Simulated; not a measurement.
# NiO (element-swapped structure): how the settings move a single-point run

Question: which choices in the input matter for NiO (element-swapped structure)?

Computed with an electronic-structure code (reference: DFT r2SCAN, plane waves, PAW, scalar-relativistic, collinear spin, unless a step's input says otherwise).

1 further run of the same task is left out (it didn't finish).

## Step 1: Starting point

Symmetry: Fm-3m, No. 225, cubic system. The conventional cell has a = 4.126 Å, b = 4.126 Å, c = 4.126 Å, α = 90.00°, β = 90.00°, γ = 90.00°. Around Ni (site symmetry m-3m) lie 6 O at 2.06 Å. O (site symmetry m-3m) has 6 Ni at 2.06 Å as nearest neighbours.

Structure file:

```
CELL_PARAMETERS angstrom
2.06287 2.06287 0.00000
-2.06287 2.06287 0.00000
0.00000 0.00000 4.12574
ATOMIC_POSITIONS crystal
Ni 0.00000 0.00000 0.00000
Ni 0.50000 0.50000 0.50000
O 0.00000 0.00000 0.50000
O 0.50000 0.50000 0.00000
```

## Step 2: The reference run

File input.yaml:

```yaml
crystal:
  lattice:
    - [2.06286934, 2.06286934, 0.0]
    - [-2.06286934, 2.06286934, 0.0]
    - [0.0, 0.0, 4.12573868]
  atoms:
    - { symbol: Ni, position: [0.0, 0.0, 0.0], spin: 1.7 }
    - { symbol: Ni, position: [0.5, 0.5, 0.5], spin: 1.7 }
    - { symbol: O, position: [0.0, 0.0, 0.5], spin: 0.3 }
    - { symbol: O, position: [0.5, 0.5, 0.0], spin: 0.3 }
kpoints:
  mp_grid: { grid: [6, 6, 4], shift: [0, 0, 0] }
magnetization:
  spin_polarized: true
scf:
  occupations: { method: fermi_dirac, width: 0.0298 }
hamiltonian:
  pseudopotentials: { kind: paw }
  xc: r2scan
basis:
  ecutwfc: 500
output:
  forces: true
  stress: true
  eigenvalues: true
```

Launch:

```bash
$ dft run input.yaml --threads 1 --pin off --max-ram 2560MiB --backend cpu --events-out ev --progress --plain --runs-dir out
```

## Step 3: Changing settings: accuracy low

Edit input.yaml of step 2 so:

```diff
@@ -25 +25,2 @@
   eigenvalues: true
+accuracy: low
```

## Step 4: Changing settings: symmetry.detect false, occupations.width 0.005

Edit input.yaml of step 2 so:

```diff
@@ -10,2 +10,3 @@
     - { symbol: O, position: [0.5, 0.5, 0.0], spin: 0.3 }
+  symmetry: { detect: false }
 kpoints:
@@ -15,3 +16,3 @@
 scf:
-  occupations: { method: fermi_dirac, width: 0.0298 }
+  occupations: { method: fermi_dirac, width: 0.005 }
 hamiltonian:
@@ -25 +26,5 @@
   eigenvalues: true
+  write_density: true
+  write_potential: true
+  elf: true
+  volumetric_format: npy
```

## Step 5: The same system, input altered

Edit input.yaml of step 2 so:

```diff
@@ -16,2 +16,4 @@
   occupations: { method: fermi_dirac, width: 0.0298 }
+  mixing: { algorithm: anderson, beta: 0.001, ndim: 1 }
+  max_iter: 80
 hamiltonian:
```

(Steps that only read results are left out.)

**Question.** What will these runs give? Wanted: for each run, ending; energy change; pressure; abs. moment; force.

As calculated:

```tsv
run	ending	energy change	pressure (GPa)	abs. moment (μB)	force (eV/Å)	cycles	time
reference	converged	0	10.8	4.03	0.00	17	21 s
1: accuracy low	converged	0.0 meV/atom	10.8	4.03	0.00	17	19 s
2: symmetry.detect false, occupations.width 0.005	converged	0.0 meV/atom (σ→0)	10.8	4.03	0.00	23	2 min
3: mixing.algorithm anderson, mixing.beta 0.001, mixing.ndim 1	converged	0.0 meV/atom	10.8	4.03	0.00	44	87 s
```

Times don't compare one to one where runs were asked for different outputs or read a saved state (see the inputs); cycles may leave out searches for a lower state.

Residual by cycle in the longest SCF loop of each run; runs are numbered as in the table. The quantity is the density residual dr2, in eV.

```tsv
cycle	reference	run 1	run 2	run 3
1	17.3	17.3	17.3	17.3
5	0.176	0.176	0.189	16.9
9	0.00135	0.00135	0.00191	1.07
13	4.3e-6	4.3e-6	5.2e-6	1.05
17	1.7e-8	1.7e-8	1.4e-4	1.04
21	-	-	7.5e-7	1.02
24	-	-	-	1.01
28	-	-	-	0.998
32	-	-	-	0.984
36	-	-	-	0.969
40	-	-	-	0.00228
44	-	-	-	3.3e-10
```

Of the converged runs whose energies compare with the reference's, none moves it noticeably.

Caveats on the reference run: its magnetic state comes from one start and may not be the lowest; the structure is made up and not relaxed.

Run times: 4 of the runs behind this (inputs of 4 atoms) took 19 s to 2 min of wall time each, on one thread of Arm Neoverse V1. The hosts were shared with other jobs. The program was a development build.
